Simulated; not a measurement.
# Cd4H: one candidate of a structure search, part 3 of 3

Aim: relax a trial structure of Cd4H and see where it ends.

DFT PBE, scalar-relativistic, plane waves, PAW.

### 5 Relaxation repeated from the relaxed cell

input.yaml reads:

```yaml
crystal:
  lattice:
    - [0.0, 3.2434995345, 5.4814302042]
    - [2.9654260575, 0.0, 5.4814302042]
    - [2.9654260575, 3.2434995345, 0.0]
  atoms:
    - { symbol: Cd, position: [0.0, 0.5, 0.5] }
    - { symbol: Cd, position: [0.5, 0.0, 0.0] }
    - { symbol: Cd, position: [0.5, 0.5, 0.0] }
    - { symbol: Cd, position: [0.0, 0.0, 0.5] }
    - { symbol: H, position: [0.0, 0.0, 0.0] }
basis:
  ecutwfc: 420
kpoints:
  mp_grid: { grid: [10, 10, 10] }
hamiltonian:
  xc: pbe
scf:
  occupations: { method: gaussian, width: 0.1 }
output:
  forces: true
  stress: true
  eigenvalues: true
relax:
  adjacent_minimum: "off"
  f_tol: 0.01
  max_steps: 80
  cell: { stress_tol: 0.05 }
```

Launch:

```
$ dft run input.yaml --threads 1 --pin off --max-ram 2560MiB --backend cpu --events-out ev --progress --plain --runs-dir out
```

The program printed:

```text
Warning: RAYON_NUM_THREADS=1 ignored (pool sized by the plan → 1); use --threads N
Engine: dft, x86_64-unknown-linux-gnu
Pseudopotentials: kind: paw
Pseudopotential: Cd, paw, valence charge 20, recommended cutoff 420 eV (normal), Cd.paw
Pseudopotential: H, paw, valence charge 1, recommended cutoff 420 eV (normal), H.paw
Functional definition: PBE
  parameter kappa = 0.804
  parameter beta = 0.06672455060314922
  exchange = pbe_x(kappa = kappa, mu = beta*pi^2/3)
  correlation = pbe_c(beta = beta)
Crystal: 5 atoms, lattice volume = 105.445 Å³
Basis set: ecut = 420 eV, 2065 PW (Γ), exchange–correlation on 90×90×60 points (8 copies of the dense FFT grid, shifted against one another)
Bands: 49, of which v1, the nominal top of the filled ones, is band 41 counted from 1 (40 counted from 0)
Symmetry: 8 space group operations
Space group: Fmmm (ITA 69), of the structure as read, at distance tolerance 4.7e-5 Å
k-points: 171 of 1000
Non-local potential: Cd, projectors of the file, l = 0: 3, l = 1: 2, l = 2: 2, l = 3: 1
Non-local potential: H, projectors of the file, l = 0: 2, l = 1: 1
PAW form: soft (Blöchl's): semilocal exchange-correlation on the pseudo side does not see the compensation charge
PAW one-centre angular grid: Cd, 590 points (default); XC on 64 Gauss nodes
PAW one-centre angular grid: H, 110 points (default); XC on 64 Gauss nodes
Initial density: superposition of atomic densities (neutral atoms: chi_scale 0, normalization atom), corrected by the library's trained network
Initial wavefunctions: pseudopotential atomic-orbital guess
Functional: x = pbe(κ = 0.804, μ = 0.2195149727645171), c = pbe(β = 0.06672455060314922)
SCF iter   1: F=—  HF=-33032.412761 eV  |F-HF|=—  |Δ(HF+E_count)|=         —  Δρ=4.06e-3  dr2=3.81e-2  ethr=1.77e-3  ⟨swp⟩=7.0  Hψ=29582  notcnv=0  defer=51
preconditioner: auto → Kerker (q_TF=auto, 2.611 Å⁻¹)  [metal: Δε(μ)=0.005 eV  Ē_g=12.212 eV  σ=0.100 eV  W_gap=0.03  n_scr=32 (ndim 8)  ℏωp=25.3 eV  f_vac=0.001  D(μ)=1.68/eV (n_scr^D=10)]
SCF iter   2: F=—  HF=-33032.407371 eV  |F-HF|=—  |Δ(HF+E_count)|=   5.39e-3  Δρ=2.21e-3  dr2=1.56e-2  ethr=4.70e-5  ⟨swp⟩=1.0  Hψ=9747  notcnv=0  defer=63
SCF iter   3: F=—  HF=-33032.403654 eV  |F-HF|=—  |Δ(HF+E_count)|=   3.72e-3  Δρ=6.52e-4  dr2=1.00e-3  ethr=1.93e-5  ⟨swp⟩=2.0  Hψ=8736  notcnv=0  defer=63
SCF iter   4: F=—  HF=-33032.403478 eV  |F-HF|=—  |Δ(HF+E_count)|=   1.76e-4  Δρ=1.63e-4  dr2=2.76e-5  ethr=1.24e-6  ⟨swp⟩=2.0  Hψ=8569  notcnv=0  defer=63
SCF iter   5: F=—  HF=-33032.403495 eV  |F-HF|=—  |Δ(HF+E_count)|=   1.64e-5  Δρ=6.79e-5  dr2=4.42e-6  ethr=3.40e-8  ⟨swp⟩=2.0  Hψ=13147  notcnv=0  defer=63
SCF iter   6: F=—  HF=-33032.403496 eV  |F-HF|=—  |Δ(HF+E_count)|=   1.24e-6  Δρ=2.23e-5  dr2=7.54e-7  ethr=5.46e-9  ⟨swp⟩=2.7  Hψ=12431  notcnv=0  defer=63
SCF iter   7: F=-33032.403496 eV  HF=-33032.403496 eV  |F-HF|=1.50e-8  |Δ(HF+E_count)|=   1.14e-7  Δρ=6.24e-6  dr2=4.06e-8  ethr=1.23e-10  ⟨swp⟩=7.9  Hψ=36159  notcnv=0
SCF 1 converged in 7 iterations: F = -33032.403496 eV  dr2 = 4.06e-8
relax step   1: F+E_penalty+E_count = -33032.40349627 eV  Δ(F+E_penalty+E_count) = +0.000e0 eV  max|allowed force component| = 8.954e-29 eV/Å  Δτ_max = 0.0000 Å  P = -0.016 GPa  Ω = 105.445 Å³  (7 SCF iters, dr2 threshold 1.00e-7 eV, accepted)
Initial density: handed on by an earlier stage of this run
Initial wavefunctions: pseudopotential atomic-orbital guess (no wavefunctions were taken with the density)
iter 1 solved again at ethr=8.21e-9 eV; its pass at ethr=3.10e-3 eV (dr2=6.65e-6 eV) is discarded
SCF iter   1: F=—  HF=-33032.403472 eV  |F-HF|=—  |Δ(HF+E_count)|=         —  Δρ=6.26e-6  dr2=4.07e-8  ethr=8.21e-9  ⟨swp⟩=3.2  Hψ=51207  notcnv=0
preconditioner: auto → Kerker (q_TF=auto, 2.611 Å⁻¹)  [metal: Δε(μ)=0.021 eV  Ē_g=12.199 eV  σ=0.100 eV  W_gap=0.12  n_scr=32 (ndim 8)  ℏωp=25.3 eV  f_vac=0.000  D(μ)=1.64/eV (n_scr^D=10)]
SCF iter   2: F=—  HF=-33032.403496 eV  |F-HF|=—  |Δ(HF+E_count)|=   2.45e-5  Δρ=4.14e-6  dr2=2.14e-8  ethr=5.03e-11  ⟨swp⟩=1.8  Hψ=8673  notcnv=0
SCF iter   3: F=—  HF=-33032.403496 eV  |F-HF|=—  |Δ(HF+E_count)|=   1.03e-8  Δρ=1.33e-6  dr2=2.63e-9  ethr=2.64e-11  ⟨swp⟩=2.0  Hψ=10304  notcnv=0
SCF iter   4: F=—  HF=-33032.403496 eV  |F-HF|=—  |Δ(HF+E_count)|=  3.20e-10  Δρ=4.98e-7  dr2=3.00e-10  ethr=3.25e-12  ⟨swp⟩=2.5  Hψ=12455  notcnv=0
SCF iter   5: F=-33032.403496 eV  HF=-33032.403496 eV  |F-HF|=7.28e-12  |Δ(HF+E_count)|=  1.46e-10  Δρ=1.04e-7  dr2=1.97e-11  ethr=1.00e-12  ⟨swp⟩=3.3  Hψ=28063  notcnv=0
SCF 2 converged in 5 iterations: F = -33032.403496 eV  dr2 = 1.97e-11
relax step   2: F+E_penalty+E_count = -33032.40349628 eV  Δ(F+E_penalty+E_count) = -6.046e-9 eV  max|allowed force component| = 5.033e-29 eV/Å  Δτ_max = 0.0000 Å  P = -0.016 GPa  Ω = 105.445 Å³  stress off target by 4.75e-2 GPa  SCF on the basis re-selected at this cell (its energy is not comparable with the rows above)  (5 SCF iters)
basis re-selected at this cell: Δ(F+E_penalty+E_count) = -6.046e-9 eV, ΔP = -0.000 GPa vs the last step (what re-selecting the basis moved, of the pressure what is left beyond the Pulay correction that the steps carried, after the strain that the cell walked since its last selection, with what the two solves' SCF thresholds leave and, on support functions, any second-order correction that the steps lacked; it is no measure of the basis error at this ecutwfc). This SCF's stress stands 4.75e-2 GPa from its target on what of the cell is left free (relax.cell.stress_tol is 5.00e-2 GPa) and its largest allowed force component is 5.03e-29 eV/Å (relax.f_tol is 1.00e-2 eV/Å): within both
SCF converged after 5 iterations
Free energy (F): -33032.403496 eV
Harris-Foulkes:  -33032.403496 eV  (|F-HF|=7.28e-12)
Internal energy: -33032.395285 eV  (E = F + TS)
E sigma→0 (E₀):  -33032.399390 eV
Entropy (-TS):   -0.008212 eV (-1.642 meV/atom)
Fermi energy:    11.415024 eV
--- Per-component energies (eV) ---
  E_band       = -1810.716025
  E_kinetic    = 2030.906383
  E_local      = -13229.544607  (includes V_loc(G=0)·N_el)
  E_nonlocal   = 129.642039
  E_hartree    = 6155.706329
  E_xc         = -715.668126
  E_vxc        = -897.797232  (∫ρ·V_xc dr)
  E_paw        = -16329.396326  (= ΣΔE_a)
  E_vpaw       = -2155.334173  (= ΣTr[D̂ρ^β])
  E_aug_tail   = -0.000947  (compensation charges beyond the density's cutoff)
  E_ewald      = -11074.040029
  E_smearing   = -0.008212  (= −TS)
  E_closure    = 0.000000  (closes the sum)
  Σ components = -33032.403496   (vs F -33032.403496, Δ=0.00e0)
--- Forces (eV/Å), atoms counted from 1 ---
  atom   1  Cd     0.00000000     0.00000000     0.00000000
  atom   2  Cd     0.00000000    -0.00000000     0.00000000
  atom   3  Cd     0.00000000     0.00000000    -0.00000000
  atom   4  Cd     0.00000000     0.00000000     0.00000000
  atom   5  H      0.00000000     0.00000000    -0.00000000
  max |Σ_I F_I| component: 6.39e-29 eV/Å
--- Stress (GPa, compression-positive) ---
       -0.001032       0.000000       0.000000
        0.000000      -0.047509       0.000000
        0.000000       0.000000       0.001224
  P = ⅓ Tr σ = -0.0158 GPa (-0.158 kbar)
--- Band table (eV; the first three rows and the last of 171) ---
  k-point 0: bands = ["-91.4378", "-91.4351", "-91.3789", "-91.3763", "-52.5215", "-52.4961", "-52.4929", "-52.4872", "-52.4739", "-52.4697", "-52.4445", "-52.4374", "-52.4351", "-52.4229", "-52.4206", "-52.3998", "1.5047", "1.8763", "1.9560", "2.0134", "2.0574", "2.1970", "2.3314", "2.5028", "2.6502", "2.6509", "2.7635", "2.7751", "3.0621", "3.1118", "3.1803", "3.2939", "3.3103", "3.3428", "3.4120", "3.4166", "3.4873", "8.7130", "9.5254", "12.0233", "12.3379", "13.3421", "13.4801", "13.8130", "14.0006", "14.0834", "17.5179", "18.0714", "20.8759"]
  k-point 1: bands = ["-91.4377", "-91.4351", "-91.3788", "-91.3763", "-52.5207", "-52.4964", "-52.4926", "-52.4872", "-52.4740", "-52.4702", "-52.4444", "-52.4376", "-52.4343", "-52.4230", "-52.4208", "-52.4007", "1.5511", "1.9057", "1.9839", "2.0296", "2.0749", "2.2206", "2.3501", "2.5204", "2.6445", "2.6456", "2.7617", "2.7809", "3.0444", "3.1023", "3.1622", "3.2659", "3.2926", "3.3103", "3.3748", "3.4462", "3.4923", "8.4885", "9.8731", "11.2876", "11.8849", "12.9526", "13.4319", "13.8158", "14.8456", "15.1493", "17.6892", "17.9336", "20.2036"]
  k-point 2: bands = ["-91.4375", "-91.4353", "-91.3787", "-91.3765", "-52.5183", "-52.4972", "-52.4919", "-52.4872", "-52.4743", "-52.4714", "-52.4439", "-52.4382", "-52.4320", "-52.4230", "-52.4211", "-52.4033", "1.6813", "1.9911", "2.0640", "2.0697", "2.1330", "2.2878", "2.3979", "2.5632", "2.6292", "2.6407", "2.7493", "2.8068", "2.9884", "3.0674", "3.1126", "3.1679", "3.2217", "3.2370", "3.2715", "3.3394", "3.7475", "8.1799", "9.7448", "10.6296", "11.1792", "13.0187", "13.5445", "14.1791", "15.7110", "16.4675", "17.2206", "19.0653", "19.2600"]
  k-point 170: bands = ["-91.4377", "-91.4351", "-91.3789", "-91.3763", "-52.5208", "-52.4961", "-52.4894", "-52.4856", "-52.4737", "-52.4696", "-52.4451", "-52.4377", "-52.4366", "-52.4258", "-52.4212", "-52.3999", "1.5816", "1.9692", "2.0419", "2.3055", "2.3270", "2.3663", "2.4220", "2.4508", "2.6417", "2.6924", "2.8389", "2.8476", "2.8896", "2.9000", "2.9428", "3.0248", "3.0778", "3.1644", "3.3928", "3.4631", "4.3833", "5.2308", "11.5336", "11.7003", "11.9714", "13.3447", "14.6674", "16.5283", "16.8943", "17.0988", "17.1976", "17.8087", "17.8376"]
--- Relaxed structure (1 steps of the walk, 1 accepted, 1 SCFs on fresh bases) ---
  F+E_penalty+E_count = -33032.40349628 eV   max|allowed force component| = 5.033e-29 eV/Å   (the final SCF, on the basis selected at the relaxed cell)
  cell:  # Å, volume = 105.4447 Å³
    - [0.0, 3.2434995345, 5.4814302042]
    - [2.9654260575, 0.0, 5.4814302042]
    - [2.9654260575, 3.2434995345, 0.0]
  atoms:
    - { symbol: Cd, position: [-2.7755575615628914e-17, 0.5, 0.5] }
    - { symbol: Cd, position: [0.5, -2.7755575615628914e-17, 2.7755575615628914e-17] }
    - { symbol: Cd, position: [0.49999999999999994, 0.49999999999999994, 5.551115123125783e-17] }
    - { symbol: Cd, position: [0.0, 0.0, 0.5] }
    - { symbol: H, position: [0.0, 0.0, 0.0] }
```

It took 2.9 min on 1 thread of Intel Xeon at 2.50GHz (Skylake/Cascade Lake), shared host; peak memory 0.82 GiB.

The steps of the relaxation:

| step | E - E(step 1) (eV/cell) | largest force component (eV/Å) | pressure (GPa) | volume (Å³) |
| --- | --- | --- | --- | --- |
| 1 | 0.0000 | 0.0000 | -0.02 | 105.44 |
| 2 | 0.0000 | 0.0000 | -0.02 | 105.44 |

Step 1 is the start. Step 2 repeats the geometry before it on a plane-wave basis chosen anew for that cell, so its energy need not be comparable with the rows above.

Lengths and angles in the start's conventional setting:

|  | before | after | change |
| --- | --- | --- | --- |
| a (Å) | 5.931 | 5.931 | 0.0 % |
| b (Å) | 6.487 | 6.487 | 0.0 % |
| c (Å) | 10.963 | 10.963 | 0.0 % |
| volume (Å³/atom) | 21.09 | 21.09 | 0.0 % |
| shortest distance (Å) | 2.197 | 2.197 | 0.0 % |
| space group (0.01 Å) | Fmmm | Fmmm | same |

Forces and stress were held to the start's 8 operations: a distortion of lower symmetry was not tested.

### 6 Results

What follows sums up all 3 parts. Changes of volume or cell count from the first structure of part 1.

| quantity | value |
| --- | --- |
| symmetry at the end (tolerance 0.05 Å) | space group Fmmm (No. 69) |
| conventional cell | a = 5.931 Å, b = 6.487 Å, c = 10.963 Å, α = 90.00°, β = 90.00°, γ = 90.00° |
| volume | 21.09 Å³/atom |
| energy over the elements (uncorrected; H, N, O, F and Cl as molecules) | +0.26 eV/atom |
| gap on the mesh | none (metal) |

What this shows: The space group Fmmm (No. 69) is kept, and the volume per atom grows by 6.5 % from the first guess. The formation energy is positive, so the separate elements lie lower. No finished test with a distortion of lower symmetry is shown, so the end may be a saddle point.
